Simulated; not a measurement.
# Cu: one candidate structure, part 2 of 2

Where does Cu go from the start given, samarium (9R) type (R-3m, No. 166)?

DFT PBEsol, scalar-relativistic, plane waves, PAW.

### Step 4. Full relaxation

input.yaml reads:

```yaml
crystal:
  lattice:
    - [1.2550960314, 0.7246300316, 6.2151452606]
    - [-1.2550960314, 0.7246300316, 6.2151452606]
    - [0.0, -1.4492600632, 6.2151452606]
  atoms:
    - { symbol: Cu, position: [0.0, 0.0, 0.0] }
    - { symbol: Cu, position: [0.2223107156, 0.2223107156, 0.2223107156] }
    - { symbol: Cu, position: [0.7776892844, 0.7776892844, 0.7776892844] }
basis:
  ecutwfc: 420
kpoints:
  mp_grid: { grid: [21, 21, 21] }
hamiltonian:
  xc: pbesol
scf:
  occupations: { method: gaussian, width: 0.1 }
output:
  forces: true
  stress: true
  eigenvalues: true
relax:
  adjacent_minimum: "off"
  f_tol: 0.01
  max_steps: 80
  cell: { stress_tol: 0.05 }
```

The log of the run:

```text
Warning: RAYON_NUM_THREADS=1 ignored (pool sized by the plan → 1); use --threads N
basis.fft_grid_basis auto: the FFT boxes are laid along the combinations [[1, 0, -1], [0, 1, -1], [0, 0, 1]] of the cell's own vectors, 2.510, 2.510 and 6.382 Å long. The dense box has 18×18×45 points. Along the cell's own vectors, as sized, it would have 45×45×45, 6.25 times as many. Of the 12 symmetry operations that the crystal satisfies within crystal.symmetry.tolerance (time reversal apart; of a slab, those that keep its plane) the dense box along the cell's own vectors carries 12, and the one as laid loses 8 of those. basis.fft_grid_basis: typed keeps the cell's own vectors: state it where this run's energies or levels are differenced outside the engine with another run's, or held beside a run that keeps those vectors.
Engine: dft, aarch64-unknown-linux-gnu
Pseudopotentials: kind: paw
Pseudopotential: Cu, paw, valence charge 19, recommended cutoff 420 eV (normal), Cu.paw
Functional definition: PBEsol
  exchange = pbesol_x
  correlation = pbesol_c
Crystal: 3 atoms, lattice volume = 33.915 Å³
Basis set: ecut = 420 eV, 663 PW (Γ), FFT grids on a1−a3, a2−a3, a3, exchange–correlation on 36×36×90 points (8 copies of the dense FFT grid, shifted against one another)
Bands: 35, of which v1, the nominal top of the filled ones, is band 29 counted from 1 (28 counted from 0)
Symmetry: 12 space group operations
Space group: R-3m (ITA 166), of the structure as read, at distance tolerance 3.2e-5 Å
k-points: 891 of 9261
Non-local potential: Cu, projectors of the file, l = 0: 3, l = 1: 2, l = 2: 3, l = 3: 1
PAW form: soft (Blöchl's): semilocal exchange-correlation on the pseudo side does not see the compensation charge
PAW frozen core: Cu, regenerated for the run's functional, and the local potential with it (the file was generated under x = pbe(κ = 0.804, μ = 0.2195149727645171), c = pbe(β = 0.06672455060314922))
PAW one-centre angular grid: Cu, 590 points (default); XC on 64 Gauss nodes
Initial density: superposition of atomic densities (neutral atoms: chi_scale 0, normalization atom), corrected by the library's trained network
Initial wavefunctions: pseudopotential atomic-orbital guess
Functional: x = pbesol(κ = 0.804, μ = 0.12345679012345678), c = pbesol(β = 0.046)
SCF iter   1: F=—  HF=-19766.323609 eV  |F-HF|=—  |Δ(HF+E_count)|=         —  Δρ=2.21e-2  dr2=8.66e-2  ethr=1.77e-3  ⟨swp⟩=5.2  Hψ=102369  notcnv=0  defer=448
preconditioner: auto → Kerker (q_TF=auto, 2.975 Å⁻¹)  [metal: Δε(μ)=0.007 eV  Ē_g=11.542 eV  σ=0.100 eV  W_gap=0.04  n_scr=16 (ndim 8)  ℏωp=36.6 eV  f_vac=0.000  D(μ)=0.91/eV (n_scr^D=4)]
SCF iter   2: F=—  HF=-19766.305228 eV  |F-HF|=—  |Δ(HF+E_count)|=   1.84e-2  Δρ=2.62e-3  dr2=1.77e-3  ethr=1.52e-4  ⟨swp⟩=2.0  Hψ=53951  notcnv=0  defer=1414
SCF iter   3: F=—  HF=-19766.304383 eV  |F-HF|=—  |Δ(HF+E_count)|=   8.46e-4  Δρ=2.55e-3  dr2=1.62e-3  ethr=3.11e-6  ⟨swp⟩=2.7  Hψ=53701  notcnv=0  defer=1414
SCF iter   4: F=—  HF=-19766.303839 eV  |F-HF|=—  |Δ(HF+E_count)|=   5.43e-4  Δρ=2.88e-4  dr2=4.70e-5  ethr=2.84e-6  ⟨swp⟩=2.5  Hψ=43286  notcnv=0  defer=1414
SCF iter   5: F=—  HF=-19766.303889 eV  |F-HF|=—  |Δ(HF+E_count)|=   4.94e-5  Δρ=1.31e-4  dr2=8.20e-6  ethr=8.24e-8  ⟨swp⟩=2.0  Hψ=43688  notcnv=0  defer=1414
SCF iter   6: F=—  HF=-19766.303887 eV  |F-HF|=—  |Δ(HF+E_count)|=   1.23e-6  Δρ=1.21e-4  dr2=7.90e-6  ethr=1.44e-8  ⟨swp⟩=2.0  Hψ=44233  notcnv=0  defer=1414
SCF iter   7: F=—  HF=-19766.303886 eV  |F-HF|=—  |Δ(HF+E_count)|=   9.90e-7  Δρ=2.14e-5  dr2=4.02e-7  ethr=1.39e-8  ⟨swp⟩=1.0  Hψ=29988  notcnv=0  defer=1414
SCF iter   8: F=-19766.303886 eV  HF=-19766.303886 eV  |F-HF|=6.76e-9  |Δ(HF+E_count)|=   5.93e-8  Δρ=7.48e-6  dr2=1.58e-8  ethr=1.75e-10  ⟨swp⟩=7.4  Hψ=119466  notcnv=0
SCF 1 converged in 8 iterations: F = -19766.303886 eV  dr2 = 1.58e-8
relax step   1: F+E_penalty+E_count = -19766.30388634 eV  Δ(F+E_penalty+E_count) = +0.000e0 eV  max|allowed force component| = 9.121e-3 eV/Å  Δτ_max = 0.0000 Å  P = +0.130 GPa  Ω = 33.915 Å³  (8 SCF iters, dr2 threshold 1.00e-7 eV, accepted)
Crystal: 3 atoms, lattice volume = 33.927 Å³
Initial density: handed on by an earlier stage of this run
Initial wavefunctions: those handed on with the density
iter 1 solved again at ethr=1.05e-8 eV; its pass at ethr=3.10e-3 eV (dr2=5.98e-6 eV) is discarded
SCF iter   1: F=—  HF=-19766.303956 eV  |F-HF|=—  |Δ(HF+E_count)|=         —  Δρ=1.67e-4  dr2=5.11e-6  ethr=1.05e-8  ⟨swp⟩=2.0  Hψ=128306  notcnv=0
preconditioner: auto → Kerker (q_TF=auto, 2.975 Å⁻¹)  [metal: Δε(μ)=0.002 eV  Ē_g=11.629 eV  σ=0.100 eV  W_gap=0.01  n_scr=16 (ndim 8)  ℏωp=36.6 eV  f_vac=0.000  D(μ)=0.95/eV (n_scr^D=4)]
SCF iter   2: F=—  HF=-19766.303960 eV  |F-HF|=—  |Δ(HF+E_count)|=   3.11e-6  Δρ=6.02e-5  dr2=6.16e-7  ethr=8.97e-9  ⟨swp⟩=2.8  Hψ=46356  notcnv=0
iter 3 did not close the SCF: its close was put off for the readings that it lacked (scf_convergence_deferred on its scf_iter line)
SCF iter   3: F=-19766.303959 eV  HF=-19766.303959 eV  |F-HF|=1.62e-7  |Δ(HF+E_count)|=   2.28e-7  Δρ=3.05e-5  dr2=2.18e-7  ethr=1.08e-9  ⟨swp⟩=2.1  Hψ=47322  notcnv=0
iter 4 did not close the SCF: its close was put off for the readings that it lacked (scf_convergence_deferred on its scf_iter line)
SCF iter   4: F=-19766.303959 eV  HF=-19766.303959 eV  |F-HF|=8.51e-10  |Δ(HF+E_count)|=   2.87e-8  Δρ=7.46e-6  dr2=1.51e-8  ethr=3.82e-10  ⟨swp⟩=2.6  Hψ=44815  notcnv=0
iter 5 did not close the SCF: its close was put off for the readings that it lacked (scf_convergence_deferred on its scf_iter line)
SCF iter   5: F=-19766.303959 eV  HF=-19766.303959 eV  |F-HF|=8.88e-10  |Δ(HF+E_count)|=   4.75e-9  Δρ=1.68e-6  dr2=1.58e-9  ethr=2.65e-11  ⟨swp⟩=2.0  Hψ=45020  notcnv=0
SCF iter   6: F=-19766.303959 eV  HF=-19766.303959 eV  |F-HF|=3.38e-10  |Δ(HF+E_count)|=  2.33e-10  Δρ=5.74e-7  dr2=3.95e-10  ethr=2.76e-12  ⟨swp⟩=1.2  Hψ=80861  notcnv=0
SCF 2 converged in 6 iterations: F = -19766.303959 eV  dr2 = 3.95e-10
relax step   2: F+E_penalty+E_count = -19766.30395928 eV  Δ(F+E_penalty+E_count) = -7.294e-5 eV  max|allowed force component| = 5.826e-3 eV/Å  Δτ_max = 0.0003 Å  P = +0.067 GPa  Ω = 33.927 Å³  energy of the carried Pulay correction = -9.703e-6 eV  (6 SCF iters, dr2 threshold 2.72e-7 eV, accepted)
Crystal: 3 atoms, lattice volume = 33.934 Å³
Basis set: ecut = 420 eV, 669 PW (Γ), FFT grids on a1−a3, a2−a3, a3, exchange–correlation on 36×36×90 points (8 copies of the dense FFT grid, shifted against one another)
iter 1 solved again at ethr=1.25e-8 eV; its pass at ethr=3.10e-3 eV (dr2=7.11e-6 eV) is discarded
SCF iter   1: F=—  HF=-19766.304015 eV  |F-HF|=—  |Δ(HF+E_count)|=         —  Δρ=1.96e-4  dr2=4.29e-6  ethr=1.25e-8  ⟨swp⟩=3.5  Hψ=152862  notcnv=0
preconditioner: auto → Kerker (q_TF=auto, 2.975 Å⁻¹)  [metal: Δε(μ)=0.003 eV  Ē_g=11.621 eV  σ=0.100 eV  W_gap=0.02  n_scr=16 (ndim 8)  ℏωp=36.6 eV  f_vac=0.000  D(μ)=0.97/eV (n_scr^D=4)]
SCF iter   2: F=—  HF=-19766.304018 eV  |F-HF|=—  |Δ(HF+E_count)|=   2.96e-6  Δρ=1.02e-4  dr2=1.23e-6  ethr=7.52e-9  ⟨swp⟩=1.0  Hψ=31185  notcnv=0
SCF iter   3: F=—  HF=-19766.304018 eV  |F-HF|=—  |Δ(HF+E_count)|=   3.33e-7  Δρ=2.84e-5  dr2=1.94e-7  ethr=2.17e-9  ⟨swp⟩=2.3  Hψ=56235  notcnv=0
iter 4 did not close the SCF: its close was put off for the readings that it lacked (scf_convergence_deferred on its scf_iter line)
SCF iter   4: F=-19766.304018 eV  HF=-19766.304018 eV  |F-HF|=3.46e-8  |Δ(HF+E_count)|=   3.69e-8  Δρ=1.07e-5  dr2=5.27e-8  ethr=3.40e-10  ⟨swp⟩=2.0  Hψ=44346  notcnv=0
iter 5 did not close the SCF: its close was put off for the readings that it lacked (scf_convergence_deferred on its scf_iter line)
SCF iter   5: F=-19766.304018 eV  HF=-19766.304018 eV  |F-HF|=5.15e-9  |Δ(HF+E_count)|=   8.41e-9  Δρ=2.27e-6  dr2=5.96e-9  ethr=9.25e-11  ⟨swp⟩=1.0  Hψ=31185  notcnv=0
SCF iter   6: F=-19766.304018 eV  HF=-19766.304018 eV  |F-HF|=9.02e-10  |Δ(HF+E_count)|=  8.62e-10  Δρ=7.52e-7  dr2=8.40e-10  ethr=1.04e-11  ⟨swp⟩=1.5  Hψ=82145  notcnv=0
SCF 3 converged in 6 iterations: F = -19766.304018 eV  dr2 = 8.40e-10
relax step   3: F+E_penalty+E_count = -19766.30401794 eV  Δ(F+E_penalty+E_count) = -5.866e-5 eV  max|allowed force component| = 2.340e-4 eV/Å  Δτ_max = 0.0005 Å  P = +0.029 GPa  Ω = 33.934 Å³  energy of the carried Pulay correction = -1.576e-5 eV  (6 SCF iters, dr2 threshold 1.01e-7 eV, accepted)
Initial wavefunctions: pseudopotential atomic-orbital guess (no wavefunctions were taken with the density)
iter 1 solved again at ethr=1.73e-9 eV; its pass at ethr=3.10e-3 eV (dr2=9.87e-7 eV) is discarded
SCF iter   1: F=—  HF=-19766.304029 eV  |F-HF|=—  |Δ(HF+E_count)|=         —  Δρ=1.53e-4  dr2=1.65e-7  ethr=1.73e-9  ⟨swp⟩=3.7  Hψ=197849  notcnv=0
SCF iter   2: F=—  HF=-19766.304035 eV  |F-HF|=—  |Δ(HF+E_count)|=   6.12e-6  Δρ=7.80e-5  dr2=4.34e-8  ethr=2.90e-10  ⟨swp⟩=1.0  Hψ=31185  notcnv=0
SCF iter   3: F=—  HF=-19766.304036 eV  |F-HF|=—  |Δ(HF+E_count)|=   6.41e-7  Δρ=7.12e-7  dr2=1.99e-10  ethr=7.61e-11  ⟨swp⟩=1.0  Hψ=31185  notcnv=0
SCF iter   4: F=—  HF=-19766.304036 eV  |F-HF|=—  |Δ(HF+E_count)|=  1.82e-11  Δρ=2.44e-7  dr2=5.11e-11  ethr=1.00e-12  ⟨swp⟩=1.2  Hψ=33887  notcnv=0
iter 5 did not close the SCF: its close was put off for the readings that it lacked (scf_convergence_deferred on its scf_iter line)
SCF iter   5: F=-19766.304036 eV  HF=-19766.304036 eV  |F-HF|=2.91e-11  |Δ(HF+E_count)|=  3.64e-12  Δρ=2.00e-7  dr2=2.52e-11  ethr=1.00e-12  ⟨swp⟩=1.0  Hψ=31185  notcnv=0
iter 6 did not close the SCF: its close was put off for the readings that it lacked (scf_convergence_deferred on its scf_iter line)
SCF iter   6: F=-19766.304036 eV  HF=-19766.304036 eV  |F-HF|=0.00e0  |Δ(HF+E_count)|=  3.64e-12  Δρ=3.67e-8  dr2=9.82e-13  ethr=1.00e-12  ⟨swp⟩=1.0  Hψ=31185  notcnv=0
iter 7 did not close the SCF: its close was put off for the readings that it lacked (scf_convergence_deferred on its scf_iter line)
SCF iter   7: F=-19766.304036 eV  HF=-19766.304036 eV  |F-HF|=3.64e-12  |Δ(HF+E_count)|=    0.00e0  Δρ=3.83e-8  dr2=6.36e-13  ethr=1.00e-12  ⟨swp⟩=1.0  Hψ=31185  notcnv=0
iter 8 did not close the SCF: its close was put off for the readings that it lacked (scf_convergence_deferred on its scf_iter line)
SCF iter   8: F=-19766.304036 eV  HF=-19766.304036 eV  |F-HF|=3.64e-12  |Δ(HF+E_count)|=    0.00e0  Δρ=1.99e-8  dr2=7.37e-14  ethr=1.00e-12  ⟨swp⟩=1.0  Hψ=31185  notcnv=0
SCF iter   9: F=-19766.304036 eV  HF=-19766.304036 eV  |F-HF|=3.64e-12  |Δ(HF+E_count)|=  3.64e-12  Δρ=2.26e-9  dr2=1.41e-15  ethr=1.00e-12  ⟨swp⟩=3.0  Hψ=107008  notcnv=0
SCF 4 converged in 9 iterations: F = -19766.304036 eV  dr2 = 1.41e-15
relax step   4: F+E_penalty+E_count = -19766.30403581 eV  Δ(F+E_penalty+E_count) = -1.787e-5 eV  max|allowed force component| = 2.457e-4 eV/Å  Δτ_max = 0.0000 Å  P = +0.028 GPa  Ω = 33.934 Å³  stress off target by 3.68e-2 GPa  SCF on the basis re-selected at this cell (its energy is not comparable with the rows above)  (9 SCF iters)
basis re-selected at this cell: Δ(F+E_penalty+E_count) = -1.787e-5 eV, ΔP = -0.001 GPa vs the last step (what re-selecting the basis moved, of the pressure what is left beyond the Pulay correction that the steps carried, after the strain that the cell walked since its last selection, with what the two solves' SCF thresholds leave and, on support functions, any second-order correction that the steps lacked; it is no measure of the basis error at this ecutwfc). This SCF's stress stands 3.68e-2 GPa from its target on what of the cell is left free (relax.cell.stress_tol is 5.00e-2 GPa) and its largest allowed force component is 2.46e-4 eV/Å (relax.f_tol is 1.00e-2 eV/Å): within both
SCF converged after 9 iterations
Free energy (F): -19766.304036 eV
Harris-Foulkes:  -19766.304036 eV  (|F-HF|=3.64e-12)
Internal energy: -19766.299180 eV  (E = F + TS)
E sigma→0 (E₀):  -19766.301608 eV
Entropy (-TS):   -0.004856 eV (-1.619 meV/atom)
Fermi energy:    17.559148 eV
--- Per-component energies (eV) ---
  E_band       = -1036.607391
  E_kinetic    = 901.912719
  E_local      = -11909.185895  (includes V_loc(G=0)·N_el)
  E_nonlocal   = 1173.015432
  E_hartree    = 5245.172547
  E_xc         = -268.232941
  E_vxc        = -347.706380  (∫ρ·V_xc dr)
  E_paw        = -4877.237686  (= ΣΔE_a)
  E_vpaw       = -1344.989110  (= ΣTr[D̂ρ^β])
  E_aug_tail   = 0.000751  (compensation charges beyond the density's cutoff)
  E_ewald      = -10032.362713
  E_core_change = 0.618607  (= ΣΔE_core)
  E_smearing   = -0.004856  (= −TS)
  E_closure    = 0.000000  (closes the sum)
  Σ components = -19766.304036   (vs F -19766.304036, Δ=0.00e0)
--- Forces (eV/Å), atoms counted from 1 ---
  atom   1  Cu    -0.00000000     0.00000000     0.00000000
  atom   2  Cu    -0.00000000     0.00000000    -0.00024568
  atom   3  Cu     0.00000000    -0.00000000     0.00024568
  max |Σ_I F_I| component: 2.31e-18 eV/Å
--- Stress (GPa, compression-positive) ---
        0.024062      -0.000000      -0.000000
       -0.000000       0.024062       0.000000
       -0.000000       0.000000       0.036793
  P = ⅓ Tr σ = 0.0283 GPa (0.283 kbar)
--- Band table (eV; the first three rows and the last of 891) ---
  k-point 0: bands = ["-94.8405", "-94.8200", "-94.8137", "-52.3810", "-52.3633", "-52.3112", "-52.3112", "-52.2947", "-52.2947", "-52.2840", "-52.2840", "-52.2760", "7.7484", "11.1860", "11.1868", "14.3219", "14.3311", "14.3588", "14.3661", "14.3661", "14.4740", "14.4740", "14.5812", "14.5812", "15.1109", "15.1109", "15.6313", "15.6313", "15.7162", "15.7162", "26.2034", "26.2330", "39.4527", "39.7649", "40.6304"]
  k-point 1: bands = ["-94.8402", "-94.8197", "-94.8135", "-52.3808", "-52.3629", "-52.3131", "-52.3118", "-52.2966", "-52.2953", "-52.2862", "-52.2844", "-52.2763", "7.8259", "11.1753", "11.3186", "14.2046", "14.2584", "14.3468", "14.3642", "14.3916", "14.5017", "14.5064", "14.6038", "14.6049", "15.0906", "15.0959", "15.6354", "15.7013", "15.7166", "15.7979", "26.0451", "26.5060", "38.3340", "38.9251", "39.5803"]
  k-point 2: bands = ["-94.8394", "-94.8189", "-94.8129", "-52.3802", "-52.3620", "-52.3186", "-52.3136", "-52.3022", "-52.2971", "-52.2929", "-52.2857", "-52.2774", "8.0565", "11.2824", "11.5635", "14.0126", "14.1005", "14.2917", "14.3270", "14.4650", "14.5585", "14.5828", "14.6121", "14.6671", "15.0439", "15.0592", "15.6443", "15.7181", "15.8513", "16.0437", "25.9864", "26.9084", "35.9687", "37.1877", "38.2780"]
  k-point 890: bands = ["-94.8397", "-94.8215", "-94.8122", "-52.4035", "-52.3153", "-52.3147", "-52.3127", "-52.3025", "-52.2928", "-52.2928", "-52.2872", "-52.2861", "8.7984", "8.8636", "12.2003", "14.1565", "14.1815", "14.3528", "14.4006", "14.4684", "14.4922", "14.5421", "14.5847", "15.2392", "15.2443", "15.3721", "15.3842", "15.4681", "15.8445", "16.7246", "21.4001", "34.2315", "34.5084", "38.0064", "39.0994"]
--- Relaxed structure (3 steps of the walk, 3 accepted, 1 SCFs on fresh bases) ---
  F+E_penalty+E_count = -19766.30403581 eV   max|allowed force component| = 2.457e-4 eV/Å   (the final SCF, on the basis selected at the relaxed cell)
  cell:  # Å, volume = 33.9340 Å³
    - [1.2566550054834342, 0.7255301056943525, 6.203155169065848]
    - [-1.2566550054834342, 0.7255301056943525, 6.203155169065848]
    - [-2.2645683994621884e-34, -1.4510602113887034, 6.203155169065848]
  atoms:
    - { symbol: Cu, position: [-4.8456996177397185e-21, -4.845699617739729e-21, -4.845699617739706e-21] }
    - { symbol: Cu, position: [0.22235239426168263, 0.22235239426168263, 0.22235239426168263] }
    - { symbol: Cu, position: [0.7776476057383175, 0.7776476057383175, 0.7776476057383173] }
```

Wall time 3.4 min (1 thread of an Arm CPU, shared host); peak memory 0.99 GiB.

The steps of the relaxation:

| step | energy from step 1 (eV/cell) | largest force component (eV/Å) | pressure (GPa) | volume (Å³) |
| --- | --- | --- | --- | --- |
| 1 | 0.0000 | 0.0091 | 0.13 | 33.92 |
| 2 | -0.0001 | 0.0058 | 0.07 | 33.93 |
| 3 | -0.0001 | 0.0002 | 0.03 | 33.93 |
| 4 | -0.0001 | 0.0002 | 0.03 | 33.93 |

Step 1 is the start. Step 4 repeats the geometry before it on a plane-wave basis chosen anew for that cell, so its energy need not be comparable with the rows above.

Lengths and angles in the start's conventional setting:

|  | before | after | change |
| --- | --- | --- | --- |
| a (Å) | 2.510 | 2.513 | +0.1 % |
| b (Å) | 2.510 | 2.513 | +0.1 % |
| c (Å) | 18.645 | 18.609 | -0.2 % |
| volume (Å³/atom) | 11.31 | 11.31 | +0.1 % |
| shortest distance (Å) | 2.510 | 2.513 | +0.1 % |
| space group (0.01 Å) | R-3m | R-3m | same |

Forces and stress were held to the start's 12 operations: a distortion of lower symmetry was not tested.

### Step 5. Results

What follows sums up all 2 parts. Changes of volume or cell count from the first structure of part 1.

```
           quantity                                                                        value
cell (conventional)  a = 2.513 Å, b = 2.513 Å, c = 18.609 Å, α = 90.00°, β = 90.00°, γ = 120.00°
        space group                                                               R-3m (No. 166)
             volume                                                                11.31 Å³/atom
    gap on the mesh                                                                 none (metal)
```

What this shows: The space group stayed R-3m, and from the first guess the volume went from 13.30 to 11.31 Å³/atom.
